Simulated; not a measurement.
# Mn3S2: one candidate structure, part 3 of 3

Aim: relax Mn3S2 from this start, anti-tetradymite type (R-3m, No. 166), and see where it ends.

DFT PBE, scalar-relativistic, plane waves, PAW. Earlier steps stand in the parts before.

## 4. Second relaxation

input.yaml

```yaml
crystal:
  lattice:
    - [1.678400126, 0.9690247645, 7.8453357244]
    - [-1.678400126, 0.9690247645, 7.8453357244]
    - [0.0, -1.9380495291, 7.8453357244]
  atoms:
    - { symbol: Mn, position: [0.0, 0.0, 0.0], spin: 4.14 }
    - { symbol: Mn, position: [0.2075474032, 0.2075474032, 0.2075474032], spin: 3.46 }
    - { symbol: Mn, position: [0.7924525968, 0.7924525968, 0.7924525968], spin: 3.46 }
    - { symbol: S, position: [0.3995102814, 0.3995102814, 0.3995102814] }
    - { symbol: S, position: [0.6004897186, 0.6004897186, 0.6004897186] }
basis:
  ecutwfc: 420
kpoints:
  mp_grid: { grid: [12, 12, 12] }
hamiltonian:
  xc: pbe
scf:
  occupations: { method: gaussian, width: 0.1 }
output:
  forces: true
  stress: true
  eigenvalues: true
  populations: true
magnetization:
  spin_polarized: true
relax:
  adjacent_minimum: "off"
  f_tol: 0.01
  max_steps: 80
  cell: { stress_tol: 0.05 }
```

On the command line:

```console
> dft run input.yaml --threads 1 --pin off --max-ram 2560MiB --backend cpu --events-out ev --progress --plain --runs-dir out
```

Output:

```text
Warning: RAYON_NUM_THREADS=1 ignored (pool sized by the plan → 1); use --threads N
basis.fft_grid_basis auto: the FFT boxes are laid along the combinations [[1, 0, -1], [0, 1, -1], [0, 0, 1]] of the cell's own vectors, 3.357, 3.357 and 8.081 Å long. The dense box has 24×24×60 points. Along the cell's own vectors, as sized, it would have 60×60×60, 6.25 times as many. Of the 12 symmetry operations that the crystal satisfies within crystal.symmetry.tolerance (time reversal apart; of a slab, those that keep its plane) the dense box along the cell's own vectors carries 12, and the one as laid loses 8 of those. basis.fft_grid_basis: typed keeps the cell's own vectors: state it where this run's energies or levels are differenced outside the engine with another run's, or held beside a run that keeps those vectors.
Engine: dft, aarch64-unknown-linux-gnu
Pseudopotentials: kind: paw
Pseudopotential: Mn, paw, valence charge 15, recommended cutoff 420 eV (normal), Mn.paw
Pseudopotential: S, paw, valence charge 6, recommended cutoff 420 eV (normal), S.paw
Functional definition: PBE
  parameter kappa = 0.804
  parameter beta = 0.06672455060314922
  exchange = pbe_x(kappa = kappa, mu = beta*pi^2/3)
  correlation = pbe_c(beta = beta)
Crystal: 5 atoms, lattice volume = 76.558 Å³
Basis set: ecut = 420 eV, 1539 PW (Γ), FFT grids on a1−a3, a2−a3, a3, exchange–correlation on 48×48×120 points (8 copies of the dense FFT grid, shifted against one another)
Bands: 41, of which v1, the nominal top of the filled ones, is band 29 counted from 1 (28 counted from 0)
Symmetry: 12 space group operations
Space group: R-3m (ITA 166), of the structure as read, at distance tolerance 4.2e-5 Å
Magnetic group: BNS 166.97 (UNI 1327), of the structure as read, at distance tolerance 4.2e-5 Å
k-points: 189 of 1728
Non-local potential: Mn, projectors of the file, l = 0: 3, l = 1: 2, l = 2: 3, l = 3: 1
Non-local potential: S, projectors of the file, l = 0: 2, l = 1: 2, l = 2: 2
PAW form: soft (Blöchl's): semilocal exchange-correlation on the pseudo side does not see the compensation charge
PAW one-centre angular grid: Mn, 590 points (default); XC on 64 Gauss nodes
PAW one-centre angular grid: S, 110 points (default); XC on 64 Gauss nodes
Initial density: superposition of atomic densities (chi_scale 0.1, normalization cell, long waves kept (reshape's long-wave potential 0.51 eV rms))
Starting moments: Σ|m| = 11.06 μB on 3 of 5 sites
Initial wavefunctions: pseudopotential atomic-orbital guess
Functional: x = pbe(κ = 0.804, μ = 0.2195149727645171), c = pbe(β = 0.06672455060314922)
SCF iter   1: F=—  HF=-13501.475351 eV  |F-HF|=—  |Δ(HF+E_count)|=         —  Δρ=5.79e-2 (↑5.79e-2 ↓3.76e-2)  dr2=2.57e1  dr2_m=3.02e-1  M=10.730 μB ∫|m|=10.957 μB  β_m=0.30  ethr=3.10e-3  ⟨swp⟩=5.8  Hψ=53472  notcnv=0  defer=6
Mixer restart at iter 1: flushing history
preconditioner: auto → Kerker (q_TF=auto, 2.597 Å⁻¹)  [metal: Δε(μ)=0.003 eV  Ē_g=7.665 eV  σ=0.100 eV  W_gap=0.02  n_scr=30 (ndim 8)  ℏωp=24.4 eV  f_vac=0.000  D(μ)=3.34/eV (n_scr^D=30)]
spin=Collinear: Kerker preconditioning applied to the charge; magnetization (m = ρ↑ − ρ↓) channel mixes plain (no charge-response kernel on spin).
SCF iter   2: F=—  HF=-13502.167939 eV  |F-HF|=—  |Δ(HF+E_count)|=   6.93e-1  Δρ=3.10e-2 (↑3.10e-2 ↓2.62e-2)  dr2=1.45e1  dr2_m=1.17e-1  M=10.753 μB ∫|m|=10.908 μB  β_m=0.51  ethr=3.10e-3  ⟨swp⟩=2.8  Hψ=27203  notcnv=0  defer=1245
SCF iter   3: F=—  HF=-13501.781904 eV  |F-HF|=—  |Δ(HF+E_count)|=   3.86e-1  Δρ=1.24e-2 (↑1.24e-2 ↓1.22e-2)  dr2=3.75e0  dr2_m=5.83e-3  M=10.831 μB ∫|m|=10.947 μB  β_m=0.53  ethr=3.10e-3  ⟨swp⟩=3.0  Hψ=26266  notcnv=0  defer=1237
SCF iter   4: F=—  HF=-13501.090584 eV  |F-HF|=—  |Δ(HF+E_count)|=   6.91e-1  Δρ=1.15e-2 (↑1.15e-2 ↓1.04e-2)  dr2=2.44e-1  dr2_m=1.76e-2  M=10.866 μB ∫|m|=10.987 μB  β_m=0.76  ethr=3.10e-3  ⟨swp⟩=2.7  Hψ=23484  notcnv=0  defer=1148
SCF iter   5: F=—  HF=-13501.437765 eV  |F-HF|=—  |Δ(HF+E_count)|=         —  Δρ=8.00e-3 (↑8.00e-3 ↓7.53e-3)  dr2=5.97e-2  dr2_m=2.73e-2  M=10.898 μB ∫|m|=11.008 μB  β_m=0.76  ethr=4.27e-4  ⟨swp⟩=2.6  Hψ=31547  notcnv=0  defer=1149
Mixer restart at iter 5: flushing history
SCF iter   6: F=—  HF=-13501.439821 eV  |F-HF|=—  |Δ(HF+E_count)|=   2.06e-3  Δρ=4.96e-3 (↑4.96e-3 ↓3.97e-3)  dr2=3.83e-2  dr2_m=6.56e-3  M=10.930 μB ∫|m|=11.040 μB  β_m=0.76  ethr=1.05e-4  ⟨swp⟩=2.0  Hψ=28800  notcnv=0  defer=1149
SCF iter   7: F=—  HF=-13501.433696 eV  |F-HF|=—  |Δ(HF+E_count)|=   6.13e-3  Δρ=2.99e-3 (↑2.99e-3 ↓1.54e-3)  dr2=7.32e-3  dr2_m=1.71e-3  M=10.914 μB ∫|m|=11.025 μB  β_m=0.77  ethr=6.71e-5  ⟨swp⟩=2.0  Hψ=30390  notcnv=0  defer=1151
SCF iter   8: F=—  HF=-13501.431494 eV  |F-HF|=—  |Δ(HF+E_count)|=   2.20e-3  Δρ=6.54e-4 (↑6.54e-4 ↓4.73e-4)  dr2=6.26e-4  dr2_m=1.31e-5  M=10.922 μB ∫|m|=11.034 μB  β_m=0.88  ethr=1.28e-5  ⟨swp⟩=2.0  Hψ=28068  notcnv=0  defer=1150
SCF iter   9: F=—  HF=-13501.431716 eV  |F-HF|=—  |Δ(HF+E_count)|=   2.22e-4  Δρ=3.06e-4 (↑3.06e-4 ↓2.34e-4)  dr2=3.33e-4  dr2_m=4.46e-6  M=10.926 μB ∫|m|=11.038 μB  β_m=0.94  ethr=1.10e-6  ⟨swp⟩=2.2  Hψ=25181  notcnv=0  defer=1150
SCF iter  10: F=—  HF=-13501.431755 eV  |F-HF|=—  |Δ(HF+E_count)|=   3.98e-5  Δρ=4.82e-4 (↑4.82e-4 ↓1.56e-4)  dr2=2.17e-4  dr2_m=2.08e-5  M=10.925 μB ∫|m|=11.037 μB  β_m=0.68  ethr=5.84e-7  ⟨swp⟩=2.0  Hψ=25177  notcnv=0  defer=1150
SCF iter  11: F=—  HF=-13501.431717 eV  |F-HF|=—  |Δ(HF+E_count)|=   3.86e-5  Δρ=4.59e-5 (↑3.79e-5 ↓4.59e-5)  dr2=9.63e-6  dr2_m=1.02e-7  M=10.927 μB ∫|m|=11.039 μB  β_m=0.84  ethr=3.81e-7  ⟨swp⟩=2.5  Hψ=22921  notcnv=0  defer=1150
SCF iter  12: F=—  HF=-13501.431718 eV  |F-HF|=—  |Δ(HF+E_count)|=   9.88e-7  Δρ=1.65e-5 (↑1.65e-5 ↓1.56e-5)  dr2=1.63e-6  dr2_m=1.44e-8  M=10.927 μB ∫|m|=11.039 μB  β_m=0.90  ethr=1.69e-8  ⟨swp⟩=2.0  Hψ=20762  notcnv=0  defer=1150
SCF iter  13: F=—  HF=-13501.431718 eV  |F-HF|=—  |Δ(HF+E_count)|=   5.31e-9  Δρ=8.46e-6 (↑8.46e-6 ↓5.35e-6)  dr2=1.22e-7  dr2_m=2.83e-9  M=10.927 μB ∫|m|=11.039 μB  β_m=0.95  ethr=2.86e-9  ⟨swp⟩=1.4  Hψ=16164  notcnv=0  defer=1150
SCF iter  14: F=—  HF=-13501.431718 eV  |F-HF|=—  |Δ(HF+E_count)|=   4.01e-9  Δρ=1.04e-6 (↑1.04e-6 ↓5.31e-7)  dr2=1.27e-9  dr2_m=2.40e-10  M=10.927 μB ∫|m|=11.039 μB  β_m=0.98  ethr=2.13e-10  ⟨swp⟩=2.1  Hψ=19882  notcnv=0  defer=1150
SCF iter  15: F=-13501.431718 eV  HF=-13501.431718 eV  |F-HF|=6.18e-10  |Δ(HF+E_count)|=  1.69e-10  Δρ=6.38e-7 (↑6.38e-7 ↓5.20e-7)  dr2=7.91e-10  dr2_m=9.34e-12  M=10.927 μB ∫|m|=11.039 μB  ethr=2.23e-12  ⟨swp⟩=7.9  Hψ=61648  notcnv=0
SCF 1 converged in 15 iterations: F = -13501.431718 eV  dr2 = 7.91e-10
relax step   1: F+E_penalty+E_count = -13501.43171778 eV  Δ(F+E_penalty+E_count) = +0.000e0 eV  max|allowed force component| = 7.197e-3 eV/Å  Δτ_max = 0.0000 Å  P = +0.007 GPa  Ω = 76.558 Å³  (15 SCF iters, dr2 threshold 1.00e-7 eV, accepted)
Initial density: handed on by an earlier stage of this run
Starting moments: Σ|m| = 11.06 μB on 3 of 5 sites; this step starts from the density that it was given
Initial wavefunctions: pseudopotential atomic-orbital guess (no wavefunctions were taken with the density)
iter 1 solved again at ethr=1.81e-7 eV; its pass at ethr=3.10e-3 eV (dr2=1.03e-4 eV) is discarded
SCF iter   1: F=—  HF=-13501.431716 eV  |F-HF|=—  |Δ(HF+E_count)|=         —  Δρ=8.41e-7 (↑8.41e-7 ↓2.70e-7)  dr2=4.89e-10  dr2_m=7.73e-11  M=10.927 μB ∫|m|=11.039 μB  β_m=0.65  ethr=1.81e-7  ⟨swp⟩=3.1  Hψ=97192  notcnv=0
eigensolver tolerance schedule: the retry pair's looser diagonalisation over-reported the residual by 211490.53 of it (diagonalisation noise at an unbounded share of the residual, at the tolerance the schedule requests for it); recorded, not acted on — ethr = c·dr2/N_el stays at c = 1.0e-1
preconditioner: auto → none  [metal: Δε(μ)=0.003 eV  Ē_g=7.911 eV  σ=0.100 eV  W_gap=0.02  n_scr=4 (ndim 8)  ℏωp=24.4 eV  f_vac=0.000  D(μ)=2.55/eV (n_scr^D=24)]
SCF iter   2: F=—  HF=-13501.431718 eV  |F-HF|=—  |Δ(HF+E_count)|=   1.69e-6  Δρ=9.61e-7 (↑9.61e-7 ↓1.91e-7)  dr2=7.19e-10  dr2_m=1.17e-10  M=10.927 μB ∫|m|=11.039 μB  β_m=0.30  ethr=1.00e-12  ⟨swp⟩=3.7  Hψ=39118  notcnv=0
SCF iter   3: F=—  HF=-13501.431718 eV  |F-HF|=—  |Δ(HF+E_count)|=  3.17e-10  Δρ=1.29e-7 (↑1.29e-7 ↓8.25e-8)  dr2=2.55e-11  dr2_m=2.19e-12  M=10.927 μB ∫|m|=11.039 μB  β_m=0.53  ethr=1.00e-12  ⟨swp⟩=2.2  Hψ=24403  notcnv=0
SCF iter   4: F=—  HF=-13501.431718 eV  |F-HF|=—  |Δ(HF+E_count)|=  1.82e-11  Δρ=7.96e-8 (↑7.96e-8 ↓7.65e-8)  dr2=3.90e-11  dr2_m=2.11e-13  M=10.927 μB ∫|m|=11.039 μB  β_m=0.49  ethr=1.00e-12  ⟨swp⟩=1.0  Hψ=15498  notcnv=0
SCF iter   5: F=—  HF=-13501.431718 eV  |F-HF|=—  |Δ(HF+E_count)|=  7.28e-12  Δρ=8.25e-8 (↑8.25e-8 ↓6.79e-8)  dr2=3.39e-11  dr2_m=2.01e-13  M=10.927 μB ∫|m|=11.039 μB  β_m=0.42  ethr=1.00e-12  ⟨swp⟩=1.0  Hψ=15498  notcnv=0
SCF iter   6: F=-13501.431718 eV  HF=-13501.431718 eV  |F-HF|=3.27e-11  |Δ(HF+E_count)|=  3.64e-12  Δρ=1.18e-7 (↑4.29e-8 ↓1.18e-7)  dr2=3.80e-11  dr2_m=1.37e-12  M=10.927 μB ∫|m|=11.039 μB  ethr=1.00e-12  ⟨swp⟩=2.1  Hψ=43408  notcnv=0
SCF 2 converged in 6 iterations: F = -13501.431718 eV  dr2 = 3.80e-11
relax step   2: F+E_penalty+E_count = -13501.43171779 eV  Δ(F+E_penalty+E_count) = -4.948e-10 eV  max|allowed force component| = 7.200e-3 eV/Å  Δτ_max = 0.0000 Å  P = +0.006 GPa  Ω = 76.558 Å³  stress off target by 2.03e-2 GPa  SCF on the basis re-selected at this cell (its energy is not comparable with the rows above)  (6 SCF iters)
basis re-selected at this cell: Δ(F+E_penalty+E_count) = -4.948e-10 eV, ΔP = -0.000 GPa vs the last step (what re-selecting the basis moved, of the pressure what is left beyond the Pulay correction that the steps carried, after the strain that the cell walked since its last selection, with what the two solves' SCF thresholds leave and, on support functions, any second-order correction that the steps lacked; it is no measure of the basis error at this ecutwfc). This SCF's stress stands 2.03e-2 GPa from its target on what of the cell is left free (relax.cell.stress_tol is 5.00e-2 GPa) and its largest allowed force component is 7.20e-3 eV/Å (relax.f_tol is 1.00e-2 eV/Å): within both
SCF converged after 6 iterations
Magnetization: 10.9270 μB (33.9635 up, 23.0365 down)
Absolute magnetization: 11.0390 μB (∫|ρ↑−ρ↓|, with the PAW one-centre terms)
Spin contamination: 0.1794 ħ² per cell (⟨S²⟩ above its minimum at these occupations)
Per-site moments (μB) at R_I (Å): [(3.762793564991992, 1.025622196132555), (3.1458859670757047, 0.9869294631932024), (3.1458859670757024, 0.9869294631932012), (0.06326918406753912, 0.9869294631932012), (0.06326918406753906, 0.9869294631932024)]
Free energy (F): -13501.431718 eV
Harris-Foulkes:  -13501.431718 eV  (|F-HF|=3.27e-11)
Internal energy: -13501.418946 eV  (E = F + TS)
E sigma→0 (E₀):  -13501.425332 eV
Entropy (-TS):   -0.012772 eV (-2.554 meV/atom)
Fermi energy:    12.622306 eV
--- Per-component energies (eV) ---
  E_band       = -767.978825
  E_kinetic    = 1124.324380
  E_local      = -6729.087182  (includes V_loc(G=0)·N_el)
  E_nonlocal   = 801.915886
  E_hartree    = 2784.335017
  E_xc         = -531.944902
  E_vxc        = -607.089243  (∫ρ·V_xc dr)
  E_paw        = -5114.255311  (= ΣΔE_a)
  E_vpaw       = -926.712474  (= ΣTr[D̂ρ^β])
  E_aug_tail   = -0.000026  (compensation charges beyond the density's cutoff)
  E_ewald      = -5836.706809
  E_smearing   = -0.012772  (= −TS)
  E_closure    = -0.000000  (closes the sum)
  Σ components = -13501.431718   (vs F -13501.431718, Δ=0.00e0)
--- Forces (eV/Å), atoms counted from 1 ---
  atom   1  Mn    -0.00000000     0.00000000    -0.00000000
  atom   2  Mn    -0.00000000     0.00000000    -0.00343843
  atom   3  Mn    -0.00000000    -0.00000000     0.00343843
  atom   4  S      0.00000000     0.00000000    -0.00720013
  atom   5  S      0.00000000    -0.00000000     0.00720013
  max |Σ_I F_I| component: 2.31e-18 eV/Å
--- Stress (GPa, compression-positive) ---
       -0.000406       0.000000      -0.000000
        0.000000      -0.000406      -0.000000
       -0.000000      -0.000000       0.020288
  P = ⅓ Tr σ = 0.0065 GPa (0.065 kbar)
--- Band table (eV; the first three rows and the last of 378) ---
  k-point 0 ↑: bands = ["-68.9575", "-68.1397", "-68.1182", "-37.7187", "-37.7183", "-37.7183", "-36.9047", "-36.9033", "-36.9033", "-36.8654", "-36.8654", "-36.8105", "-2.8646", "-2.1153", "4.7679", "7.4684", "7.9986", "7.9986", "9.0398", "9.1804", "9.1804", "9.6399", "9.6399", "9.7503", "9.7503", "10.3659", "10.3659", "10.7630", "10.8226", "10.8441", "10.8441", "11.2465", "12.9777", "12.9777", "13.4213", "13.4213", "16.9263", "17.8138", "20.0964", "20.0964", "20.2862"]
  k-point 1 ↑: bands = ["-68.9574", "-68.1393", "-68.1184", "-37.7197", "-37.7186", "-37.7185", "-36.9059", "-36.9051", "-36.9041", "-36.8653", "-36.8648", "-36.8106", "-2.7838", "-2.0598", "4.8791", "7.4089", "7.9335", "8.0121", "8.7537", "9.0152", "9.0702", "9.5895", "9.6910", "9.7302", "9.8367", "10.2506", "10.4065", "10.7965", "10.8842", "10.9368", "11.0056", "11.4855", "12.5719", "12.6912", "13.2379", "13.6122", "17.4227", "18.2063", "19.6620", "20.2171", "20.2357"]
  k-point 2 ↑: bands = ["-68.9571", "-68.1380", "-68.1191", "-37.7237", "-37.7196", "-37.7179", "-36.9117", "-36.9077", "-36.9065", "-36.8649", "-36.8625", "-36.8113", "-2.5507", "-1.9023", "5.1992", "7.1805", "7.7580", "7.9010", "8.0370", "8.7150", "9.1067", "9.4754", "9.7369", "9.7987", "10.0359", "10.1878", "10.4515", "10.7173", "10.9708", "11.0545", "11.2175", "11.9498", "12.0450", "12.3137", "12.9094", "13.7447", "18.0670", "18.3119", "19.4185", "20.0815", "20.0853"]
  k-point 188 ↓: bands = ["-64.7726", "-64.5834", "-64.5592", "-33.6333", "-33.6043", "-33.6043", "-33.4569", "-33.4022", "-33.4022", "-33.3588", "-33.3588", "-33.3493", "-2.6019", "-2.0311", "5.8692", "6.8724", "9.3715", "9.3715", "10.0021", "10.0021", "11.9572", "12.2769", "12.7418", "12.7418", "13.1009", "13.1009", "13.6299", "13.6299", "13.6590", "13.7431", "13.7431", "14.0148", "14.2924", "14.2924", "16.0817", "16.0817", "17.2915", "17.8669", "20.4936", "20.4936", "20.9730"]
--- Relaxed structure (1 steps of the walk, 1 accepted, 1 SCFs on fresh bases) ---
  F+E_penalty+E_count = -13501.43171779 eV   max|allowed force component| = 7.200e-3 eV/Å   (the final SCF, on the basis selected at the relaxed cell)
  cell:  # Å, volume = 76.5585 Å³
    - [1.6784001259821004, 0.9690247645270005, 7.845335724402059]
    - [-1.6784001259821004, 0.9690247645270005, 7.845335724402059]
    - [0.0, -1.9380495291040027, 7.845335724395883]
  atoms:
    - { symbol: Mn, position: [0.0, 0.0, 0.0] }
    - { symbol: Mn, position: [0.20754740320000006, 0.20754740320000006, 0.2075474032] }
    - { symbol: Mn, position: [0.7924525968000001, 0.7924525968000001, 0.7924525967999999] }
    - { symbol: S, position: [0.39951028140000006, 0.39951028140000006, 0.39951028140000006] }
    - { symbol: S, position: [0.6004897186000002, 0.6004897186000002, 0.6004897186] }
--- Löwdin populations: 5 sites ---
  site symbol       q [e]    m [muB]
     0     Mn     14.1675     4.0008
     1     Mn     14.5073     3.3629
     2     Mn     14.5073     3.3629
     3      S      6.5956     0.1251
     4      S      6.5956     0.1251
  spilling = 0.010997 (of n_electrons = 57.000000)
```

Wall time 2.4 min (1 thread of Arm Neoverse V2, shared host); peak memory 0.99 GiB.

The steps of the relaxation:

```csv
step,energy from step 1 (eV/cell),largest force component (eV/Å),pressure (GPa),volume (Å³)
1,0.0000,0.0072,0.01,76.56
2,0.0000,0.0072,0.01,76.56
```

Step 1 is the start. Step 2 repeats the geometry before it on a plane-wave basis chosen anew for that cell, so its energy need not be comparable with the rows above.

Lengths and angles in the start's conventional setting:

|  | before | after | change |
| --- | --- | --- | --- |
| a (Å) | 3.357 | 3.357 | 0.0 % |
| b (Å) | 3.357 | 3.357 | 0.0 % |
| c (Å) | 23.536 | 23.536 | 0.0 % |
| volume (Å³/atom) | 15.31 | 15.31 | 0.0 % |
| shortest distance (Å) | 2.393 | 2.393 | 0.0 % |
| space group (0.01 Å) | R-3m | R-3m | same |

The run keeps the 12 symmetry operations of the start, so it could not have lowered the symmetry.

Per atom:

| atom | moment in the atom's sphere (μB) | Löwdin electrons |
| --- | --- | --- |
| Mn1 | 3.76 | 14.17 |
| Mn2 | 3.15 | 14.51 |
| Mn3 | 3.15 | 14.51 |
| S4 | 0.06 | 6.60 |
| S5 | 0.06 | 6.60 |

The Löwdin counts miss 0.63 of the 57 electrons, which the atomic orbitals do not span, so they are no charges.

## 5. Results

This closing draws on all 3 parts. Changes of volume or cell count from the first structure of part 1.

Formation energies count from the elements, computed with the same settings in runs not shown here.

```
                          quantity                                                                        value
               cell (conventional)  a = 3.357 Å, b = 3.357 Å, c = 23.536 Å, α = 90.00°, β = 90.00°, γ = 120.00°
                       space group                                                               R-3m (No. 166)
                            volume                                                                15.31 Å³/atom
                   gap on the mesh                                                                 none (metal)
formation energy from the elements                                                               -0.146 eV/atom
                    largest moment                                                                      3.76 μB
```

**Reading.** The space group stayed R-3m, and from the first guess the volume went from 16.46 to 15.31 Å³/atom. With -0.15 eV/atom it lies under the elements, which doesn't yet make it stable against other compounds of them.
